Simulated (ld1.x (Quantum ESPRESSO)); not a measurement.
# A PAW potential for astatine, from input to tests

Do these settings give a usable potential? It is generated, then checked for transferability, scattering, ghosts and hardness.

The numbers are computed with ld1.x (Quantum ESPRESSO) 7.5 (PBE, scalar-relativistic, spin-unpolarised reference atom).

1 further run of the same task is left out (set aside as unsound or not needed).

## (1) Settings

Typed settings, in words:

- element: astatine (At, Z = 85)
- type: PAW
- frozen core: [Xe] 4f14
- valence charge: 17
- reference configuration: 5d10 6s2 6p4 (charge +1)
- partial waves: 6s (bound): rcut 1.74, rcutus 1.98 bohr; 6s channel at 0.05 Ry: rcut 1.74, rcutus 1.98 bohr; 6p (bound): rcut 2.48, rcutus 2.64 bohr; 6p channel at 0.55 Ry: rcut 2.48, rcutus 2.64 bohr; 5d (bound): rcut 1.12, rcutus 1.36 bohr; 5d channel at 1.5 Ry: rcut 1.12, rcutus 1.36 bohr
- local potential: all-electron potential smoothed inside 1.02 bohr (lloc = -1)
- core correction: not asked for
- augmentation charge: PSQ, inside the norm-conserving radii

The nodes and maxima of the atom's own shells, from an earlier all-electron run, set the scale for the radii.

All-electron outer shells of the reference configuration (PBE, scalar-relativistic, ld1.x):

| shell | level (eV) | outermost node (bohr) | outermost maximum (bohr) |
| --- | --- | --- | --- |
| 5s | -195.53 | 0.43 | 0.74 |
| 5p | -125.83 | 0.46 | 0.82 |
| 5d | -48.58 | 0.49 | 0.97 |
| 6s | -27.87 | 0.93 | 1.70 |
| 6p | -14.47 | 1.07 | 2.13 |

## (2) Generation

The input, At.in:

```
 &input
   title='At', zed=85., rel=1, dft='PBE', iswitch=3,
   config='[Xe] 4f14 5d10 6s2 6p4',
   nld=3, rlderiv=2.85, eminld=-6.0, emaxld=5.0, deld=0.02
 /
 &inputp
   pseudotype=3, lpaw=.true., tm=.true., lloc=-1, rcloc=1.02,
   nlcc=.false.,
   which_augfun='PSQ', rmatch_augfun_nc=.true.,
   file_pseudopw='At.UPF', file_wfcaegen='ae.wfc', file_wfcncgen='nc.wfc', file_beta='beta', file_chi='chi', file_wfcusgen='us.wfc'
 /
6
6S  1  0   2.00   0.00  1.74  1.98  0.0
6S  1  0   0.00   0.05  1.74  1.98  0.0
6P  2  1   4.00   0.00  2.48  2.64  0.0
6P  2  1   0.00   0.55  2.48  2.64  0.0
5D  3  2  10.00   0.00  1.12  1.36  0.0
5D  3  2   0.00   1.50  1.12  1.36  0.0
 &test
   configts(1)='5d10 6s2 6p4'
 /
```

On the command line:

```
$ ld1.x < At.in > At.out
```

The output, At.out (without the banner and most projector matrices):

```text
     Program LD1 v.7.5
     --------------------------- All-electron run ----------------------------

     At
     scalar relativistic calculation

     atomic number is 85.00
     dft =PBE   lsd =0 sic =0 latt =0  beta=0.20 tr2=1.0E-14
     Exchange-correlation= PBE
                           (   1   4   3   4   0   0   0)
     mesh =1285 r(mesh) = 100.21809 a.u. xmin = -7.00 dx = 0.01250
     1 Ry =  13.60569312 eV, c = 137.03599908

     n l     nl                  e(Ry)          e(Ha)          e(eV)
     1 0     1S 1( 2.00)     -7052.4819     -3526.2409    -95953.9039
     2 0     2S 1( 2.00)     -1279.0648      -639.5324    -17402.5629
     2 1     2P 1( 6.00)     -1087.5242      -543.7621    -14796.5211
     3 0     3S 1( 2.00)      -312.5785      -156.2893     -4252.8478
     3 1     3P 1( 6.00)      -258.2589      -129.1294     -3513.7908
     4 0     4S 1( 2.00)       -74.1300       -37.0650     -1008.5903
     4 1     4P 1( 6.00)       -56.3478       -28.1739      -766.6502
     3 2     3D 1(10.00)      -205.5032      -102.7516     -2796.0137
     5 0     5S 1( 2.00)       -14.3711        -7.1855      -195.5284
     5 1     5P 1( 6.00)        -9.2480        -4.6240      -125.8254
     4 2     4D 1(10.00)       -36.5818       -18.2909      -497.7201
     4 3     4F 1(14.00)       -14.9586        -7.4793      -203.5226
     5 2     5D 1(10.00)        -3.5708        -1.7854       -48.5837
     6 0     6S 1( 2.00)        -2.0482        -1.0241       -27.8668
     6 1     6P 1( 4.00)        -1.0633        -0.5317       -14.4672

     final scf error:  6.6E-15 reached in  26 iterations

     Etot =  -45735.090097 Ry,  -22867.545049 Ha, -622257.600817 eV

     Ekin =   52287.760831 Ry,   26143.880415 Ha,  711411.227950 eV
     Encl = -114582.342873 Ry,  -57291.171436 Ha,-1558972.194444 eV
     Eh   =   17381.207985 Ry,    8690.603992 Ha,  236483.381950 eV
     Exc  =    -821.716040 Ry,    -410.858020 Ha,  -11180.016274 eV

     normalization and overlap integrals

     s(1S/1S) =  1.000000  <r> =   0.0153  <r2> =    0.0003  r(max) =   0.0093
     s(2S/2S) =  1.000000  <r> =   0.0643  <r2> =    0.0049  r(max) =   0.0541
     s(2P/2P) =  1.000000  <r> =   0.0588  <r2> =    0.0042  r(max) =   0.0454
     s(3S/3S) =  1.000000  <r> =   0.1659  <r2> =    0.0315  r(max) =   0.1526
     s(3P/3P) =  1.000000  <r> =   0.1685  <r2> =    0.0329  r(max) =   0.1545
     s(4S/4S) =  1.000000  <r> =   0.3632  <r2> =    0.1488  r(max) =   0.3438
     s(4P/4P) =  1.000000  <r> =   0.3884  <r2> =    0.1713  r(max) =   0.3614
     s(3D/3D) =  1.000000  <r> =   0.1528  <r2> =    0.0273  r(max) =   0.1249
     s(5S/5S) =  1.000000  <r> =   0.7885  <r2> =    0.6955  r(max) =   0.7370
     s(5P/5P) =  1.000000  <r> =   0.8949  <r2> =    0.9008  r(max) =   0.8248
     s(4D/4D) =  1.000000  <r> =   0.4064  <r2> =    0.1903  r(max) =   0.3706
     s(4F/4F) =  1.000000  <r> =   0.4177  <r2> =    0.2071  r(max) =   0.3270
     s(5D/5D) =  1.000000  <r> =   1.1207  <r2> =    1.4413  r(max) =   0.9703
     s(6S/6S) =  1.000000  <r> =   1.9206  <r2> =    4.1427  r(max) =   1.7029
     s(6P/6P) =  1.000000  <r> =   2.4759  <r2> =    6.9490  r(max) =   2.1326

     ------------------------ End of All-electron run ------------------------

     --------------------- Generating PAW atomic setup --------------------

      Generating local potential from pseudized AE potential:
      Matching radius rcloc =   1.0200

      Local pseudo, rcloc= 1.007 Estimated cut-off energy=    24.39 Ry

      Computing core charge for PAW:

       r > 0.78 : true rho core
       r < 0.78 : rho core = a sin(br)/r    a=  38.78  b=   3.12

      Integrated core pseudo-charge :  15.74
      Wfc-us  6S rcutus= 1.979  Estimated cut-off energy=    12.18 Ry
      Wfc-us  6S rcutus= 1.979  Estimated cut-off energy=    16.71 Ry
      Wfc-us  6P rcutus= 2.671  Estimated cut-off energy=    11.10 Ry
      Wfc-us  6P rcutus= 2.671  Estimated cut-off energy=    17.54 Ry
      Wfc-us  5D rcutus= 1.360  Estimated cut-off energy=    63.53 Ry
      Wfc-us  5D rcutus= 1.360  Estimated cut-off energy=    98.89 Ry

     Required augmentation: PSQ   radius:    2.640000

     Q pseudized with Bessel functions
     Expected ecutrho=     332.1193 due to l1=  2   l2=  2

     Estimated PAW energy = -983.627214 Ryd

     The PAW screened D coefficients
     8.64712     7.12681     0.00000     0.00000     0.00000     0.00000
     7.12681     5.90599     0.00000     0.00000     0.00000     0.00000
     0.00000     0.00000     2.43713     2.35064     0.00000     0.00000
     0.00000     0.00000     2.35064     2.31372     0.00000     0.00000
     0.00000     0.00000     0.00000     0.00000     2.64662     2.78160
     0.00000     0.00000     0.00000     0.00000     2.78160     2.53514

     The PAW descreened D coefficients (US)
     3.17205     1.73420     0.00000     0.00000     0.00000     0.00000
     1.73420     0.80996     0.00000     0.00000     0.00000     0.00000
     0.00000     0.00000     0.41534    -0.86700     0.00000     0.00000
     0.00000     0.00000    -0.86700    -1.31779     0.00000     0.00000
     0.00000     0.00000     0.00000     0.00000     3.10321     1.81864
     0.00000     0.00000     0.00000     0.00000     1.81864     0.15258

     ------------------- End of pseudopotential generation -------------------

     [... the all-electron block is printed once more ...]


     Computing logarithmic derivative in   2.86085
     Computing logarithmic derivative in   2.86085
     Computing the partial wave expansion
     R is outside the sphere for l=    0 j= 0.00
     R is outside the sphere for l=    0 j= 0.00
     R is outside the sphere for l=    1 j= 0.00
     R is outside the sphere for l=    1 j= 0.00
     R is outside the sphere for l=    2 j= 0.00
     R is outside the sphere for l=    2 j= 0.00

     ---------------------- Testing the pseudopotential ----------------------

     At
     scalar relativistic calculation

     atomic number is 85.00   valence charge is 17.00
     dft = SLA  PW   PBX  PBC   lsd =0 sic =0 latt =0  beta=0.20 tr2=1.0E-14
     mesh =1285 r(mesh) = 100.21809 xmin = -7.00 dx = 0.01250

     n l     nl             e AE (Ry)        e PS (Ry)    De AE-PS (Ry)
     3 2     5D   1(10.00)       -3.57084       -3.57087        0.00003
     1 0     6S   1( 2.00)       -2.04817       -2.04818        0.00001
     2 1     6P   1( 4.00)       -1.06332       -1.06332        0.00000

     eps = 7.5E-16  iter =  6

     Etot =  -45735.090097 Ry,  -22867.545049 Ha, -622257.600817 eV
     Etotps =  -983.627382 Ry,    -491.813691 Ha,  -13382.932306 eV

     Ekin =     378.238757 Ry,     189.119378 Ha,    5146.200451 eV
     Encl =    -693.024930 Ry,    -346.512465 Ha,   -9429.084523 eV
     Ehrt =     152.874769 Ry,      76.437385 Ha,    2079.967193 eV
     Ecxc =    -821.715978 Ry,    -410.857989 Ha,  -11180.015428 eV

     ---------------------- End of pseudopotential test ----------------------
```

Wall time 2.7 s (1 thread, shared host). This counts the later configuration tests of the new file too.

All-electron and pseudo partial waves u(r) = r·R(r), from the program's wave files:

| r (bohr) | 6p AE | 6p PS |
| --- | --- | --- |
| 0.132 | -0.1547 | 0.0103 |
| 0.264 | 0.2032 | 0.0406 |
| 0.396 | 0.1108 | 0.0890 |
| 0.528 | -0.1833 | 0.1525 |
| 0.660 | -0.3446 | 0.2273 |
| 0.792 | -0.3299 | 0.3091 |
| 0.924 | -0.1996 | 0.3931 |
| 1.056 | -0.0193 | 0.4751 |
| 1.188 | 0.1660 | 0.5510 |
| 1.320 | 0.3320 | 0.6174 |
| 1.452 | 0.4685 | 0.6720 |
| 1.584 | 0.5734 | 0.7135 |
| 1.716 | 0.6484 | 0.7414 |
| 1.848 | 0.6972 | 0.7561 |
| 1.980 | 0.7240 | 0.7590 |
| 2.112 | 0.7328 | 0.7516 |
| 2.244 | 0.7274 | 0.7360 |
| 2.376 | 0.7109 | 0.7139 |
| 2.508 | 0.6863 | 0.6869 |
| 2.640 | 0.6559 | 0.6559 |
| 2.772 | 0.6215 | 0.6215 |
| 2.904 | 0.5847 | 0.5847 |
| 3.036 | 0.5467 | 0.5467 |
| 3.168 | 0.5086 | 0.5086 |
| 3.300 | 0.4710 | 0.4710 |
| 3.432 | 0.4346 | 0.4346 |

## (3) Transferability test

The input, At.test.in:

```
 &input
   title='At', zed=85., rel=1, dft='PBE', iswitch=2,
   config='[Xe] 4f14 5d10 6s2 6p4'
 /
 &test
   file_pseudo='At.UPF', nconf=8,
   configts(1)='5d10 6s2 6p4',
   configts(2)='5d10 6s2 6p5',
   configts(3)='5d10 6s2 6p3',
   configts(4)='5d10 6s2 6p2',
   configts(5)='5d9 6s2 6p6',
   configts(6)='5d9 6s2 6p5',
   configts(7)='5d10 6s2 6p1',
   configts(8)='5d10 6s2 6p5.3'
 /
```

On the command line:

```
$ ld1.x < At.test.in > At.test.out
```

At.test.out, the pseudopotential blocks:

```text
     ---------------------- Testing the pseudopotential ----------------------

     At
     scalar relativistic calculation

     atomic number is 85.00   valence charge is 17.00
     dft =SLA  PW   PBX  PBC   lsd =0 sic =0 latt =0  beta=0.20 tr2=1.0E-14
     mesh =1285 r(mesh) = 100.21809 xmin = -7.00 dx = 0.01250

     n l     nl             e AE (Ry)        e PS (Ry)    De AE-PS (Ry)
     3 2     5D   1(10.00)       -3.57084       -3.57087        0.00003
     1 0     6S   1( 2.00)       -2.04817       -2.04818        0.00001
     2 1     6P   1( 4.00)       -1.06332       -1.06332        0.00000

     eps = 7.5E-16  iter =  6

     Etot =  -45735.090097 Ry,  -22867.545049 Ha, -622257.600817 eV
     Etotps =  -983.627382 Ry,    -491.813691 Ha,  -13382.932306 eV

     Ekin =     378.238757 Ry,     189.119378 Ha,    5146.200451 eV
     Encl =    -693.024930 Ry,    -346.512465 Ha,   -9429.084523 eV
     Ehrt =     152.874769 Ry,      76.437385 Ha,    2079.967193 eV
     Ecxc =    -821.715978 Ry,    -410.857989 Ha,  -11180.015428 eV

     ---------------------- End of pseudopotential test ----------------------

     ---------------------- Testing the pseudopotential ----------------------

     At
     [...]
     n l     nl             e AE (Ry)        e PS (Ry)    De AE-PS (Ry)
     3 2     5D   1(10.00)       -2.91229       -2.91255        0.00026
     1 0     6S   1( 2.00)       -1.42396       -1.42401        0.00005
     2 1     6P   1( 5.00)       -0.49001       -0.49012        0.00011

     eps = 2.7E-15  iter = 22

     Etot =  -45735.860677 Ry,  -22867.930339 Ha, -622268.085088 eV
     Etotps =  -984.398418 Ry,    -492.199209 Ha,  -13393.422780 eV
     dEtot_ae =      -0.770580 Ry
     dEtot_ps =      -0.771036 Ry,   Delta E=       0.000456 Ry

     [...]
     ---------------------- End of pseudopotential test ----------------------

     ---------------------- Testing the pseudopotential ----------------------

     At
     [...]
     n l     nl             e AE (Ry)        e PS (Ry)    De AE-PS (Ry)
     3 2     5D   1(10.00)       -4.31089       -4.31106        0.00017
     1 0     6S   1( 2.00)       -2.73701       -2.73713        0.00011
     2 1     6P   1( 3.00)       -1.69580       -1.69582        0.00002

     eps = 7.5E-15  iter = 17

     Etot =  -45733.715500 Ry,  -22866.857750 Ha, -622238.898465 eV
     Etotps =  -982.252081 Ry,    -491.126040 Ha,  -13364.220377 eV
     dEtot_ae =       1.374597 Ry
     dEtot_ps =       1.375301 Ry,   Delta E=      -0.000704 Ry

     [...]
     ---------------------- End of pseudopotential test ----------------------

     ---------------------- Testing the pseudopotential ----------------------

     At
     [...]
     n l     nl             e AE (Ry)        e PS (Ry)    De AE-PS (Ry)
     3 2     5D   1(10.00)       -5.11648       -5.11759        0.00111
     1 0     6S   1( 2.00)       -3.47531       -3.47582        0.00050
     2 1     6P   1( 2.00)       -2.37418       -2.37438        0.00021

     eps = 5.5E-15  iter = 18

     Etot =  -45731.684975 Ry,  -22865.842487 Ha, -622211.271761 eV
     Etotps =  -980.220416 Ry,    -490.110208 Ha,  -13336.578175 eV
     dEtot_ae =       3.405123 Ry
     dEtot_ps =       3.406966 Ry,   Delta E=      -0.001843 Ry

     [...]
     ---------------------- End of pseudopotential test ----------------------

     ---------------------- Testing the pseudopotential ----------------------

     At
     [...]
     n l     nl             e AE (Ry)        e PS (Ry)    De AE-PS (Ry)
     3 2     5D   1( 9.00)       -3.24909       -3.24606       -0.00304
     1 0     6S   1( 2.00)       -1.56272       -1.56025       -0.00247
     2 1     6P   1( 6.00)       -0.56167       -0.56164       -0.00002

     eps = 9.7E-15  iter = 24

     Etot =  -45733.306844 Ry,  -22866.653422 Ha, -622233.338416 eV
     Etotps =  -981.843550 Ry,    -490.921775 Ha,  -13358.662030 eV
     dEtot_ae =       1.783254 Ry
     dEtot_ps =       1.783832 Ry,   Delta E=      -0.000579 Ry

     [...]
     ---------------------- End of pseudopotential test ----------------------

     ---------------------- Testing the pseudopotential ----------------------

     At
     [...]
     n l     nl             e AE (Ry)        e PS (Ry)    De AE-PS (Ry)
     3 2     5D   1( 9.00)       -3.92796       -3.92515       -0.00281
     1 0     6S   1( 2.00)       -2.20735       -2.20496       -0.00239
     2 1     6P   1( 5.00)       -1.15828       -1.15840        0.00012

     eps = 7.8E-15  iter = 21

     Etot =  -45732.452603 Ry,  -22866.226301 Ha, -622221.715877 eV
     Etotps =  -980.988846 Ry,    -490.494423 Ha,  -13347.033191 eV
     dEtot_ae =       2.637494 Ry
     dEtot_ps =       2.638536 Ry,   Delta E=      -0.001042 Ry

     [...]
     ---------------------- End of pseudopotential test ----------------------

     ---------------------- Testing the pseudopotential ----------------------

     At
     [...]
     n l     nl             e AE (Ry)        e PS (Ry)    De AE-PS (Ry)
     3 2     5D   1(10.00)       -5.97766       -5.98100        0.00334
     1 0     6S   1( 2.00)       -4.25365       -4.25487        0.00121
     2 1     6P   1( 1.00)       -3.09022       -3.09063        0.00041

     eps = 4.6E-15  iter = 26

     Etot =  -45728.957083 Ry,  -22864.478542 Ha, -622174.156906 eV
     Etotps =  -977.490812 Ry,    -488.745406 Ha,  -13299.440013 eV
     dEtot_ae =       6.133014 Ry
     dEtot_ps =       6.136570 Ry,   Delta E=      -0.003556 Ry

     [...]
     ---------------------- End of pseudopotential test ----------------------

     ---------------------- Testing the pseudopotential ----------------------

     At
     [...]
     n l     nl             e AE (Ry)        e PS (Ry)    De AE-PS (Ry)
     3 2     5D   1(10.00)       -2.73457       -2.73491        0.00034
     1 0     6S   1( 2.00)       -1.25310       -1.25316        0.00006
     2 1     6P   1( 5.30)       -0.33280       -0.33294        0.00014

     eps = 5.5E-15  iter = 27

     Etot =  -45735.983842 Ry,  -22867.991921 Ha, -622269.760839 eV
     Etotps =  -984.521686 Ry,    -492.260843 Ha,  -13395.099926 eV
     dEtot_ae =      -0.893745 Ry
     dEtot_ps =      -0.894304 Ry,   Delta E=       0.000559 Ry

     [...]
     ---------------------- End of pseudopotential test ----------------------
```

The tests as a table, with energies relative to 5d10 6s2 6p4.

```tsv
valence configuration	charge	ΔE all-electron (eV)	error AE − PS (meV)
5d10 6s2 6p5	0	-10.484	+6.2
5d10 6s2 6p3	+2	18.702	-9.6
5d10 6s2 6p2	+3	46.329	-25
5d9 6s2 6p6	0	24.262	-7.9
5d9 6s2 6p5	+1	35.885	-14
5d10 6s2 6p1	+4	83.444	-48
5d10 6s2 6p5.3	-0.3	-12.160	+7.6
```

## (4) Does it scatter like the atom?

Taken from the files of the generation run. The phase is arctan(r·u′/u) with u = r·R, unwrapped, with energies in Ry. A pole is an energy at which the radial function vanishes at the test radius. The pseudo phase is shifted by a multiple of π to meet the all-electron one at the reference energy. Levels narrower than the energy grid can be missing from the poles. Left out: s, p, where the overlap operator is not positive , so their phases aren't trusted. The last column is the largest difference on the grid between −1 and +1 Ry.

| channel | radius (bohr) | reference (Ry) | poles AE | poles PS | window around the reference with phases within 0.05 rad (Ry) | largest difference near zero (rad) |
| --- | --- | --- | --- | --- | --- | --- |
| d | 2.86 | -3.57 | -3.54, 2.37 | -3.54, 2.37 | the whole range | 0.001 |

Phases (rad) along the scan:

| E (Ry) | d AE | d PS |
| --- | --- | --- |
| -6.00 | 1.417 | 1.417 |
| -5.48 | 1.409 | 1.409 |
| -4.96 | 1.398 | 1.398 |
| -4.44 | 1.383 | 1.383 |
| -3.92 | 1.352 | 1.352 |
| -3.40 | -1.730 | -1.729 |
| -2.88 | -1.786 | -1.786 |
| -2.36 | -1.821 | -1.821 |
| -1.84 | -1.866 | -1.866 |
| -1.32 | -1.938 | -1.938 |
| -0.80 | -2.076 | -2.076 |
| -0.28 | -2.444 | -2.444 |
| 0.24 | -3.551 | -3.551 |
| 0.76 | -4.301 | -4.301 |
| 1.28 | -4.534 | -4.534 |
| 1.80 | -4.641 | -4.641 |
| 2.32 | -4.707 | -4.707 |
| 2.84 | -4.758 | -4.758 |
| 3.36 | -4.806 | -4.806 |
| 3.88 | -4.859 | -4.859 |
| 4.40 | -4.933 | -4.933 |
| 4.92 | -5.067 | -5.066 |

## (5) Cutoff and ghost test in a Bessel basis

This step uses the generator's waves and projectors in a separate script. Basis: spherical Bessel functions vanishing at 20 bohr, q² up to the cutoff; potential fixed at the reference.

No cutoffs are read. The overlap operator is not positive in s, p (lowest eigenvalue -0.062), so the test is not defined there. The ghost test is not conclusive.

## (6) Results

| quantity | value |
| --- | --- |
| cutoffs | not determined |
| bound ghosts | not determined |
| largest test error (AE − PS) | -48 meV, for 5d10 6s2 6p1 |
| largest phase difference near zero energy, channels read | 0.001 rad |
| lowest eigenvalue of the overlap (Bessel basis) | -0.062 (s) |
| density cutoff estimated by the generator | 332 Ry |

In words: The overlap operator is not positive definite in s, p, so a plane-wave run would break down once the basis is large enough. The worst unpolarised test, 5d10 6s2 6p1, is off by 48 meV on 83.4 eV; by total energies transferability rates as fair. That test lies far up in energy; among those under 40 eV, nearer to bonding, the largest error is 14 meV. No cutoffs are read. Ghosts could not be judged. Near zero energy the phases of the channels with partial waves that could be evaluated agree within 0.001 rad. All of this concerns the isolated atom, not yet a solid.
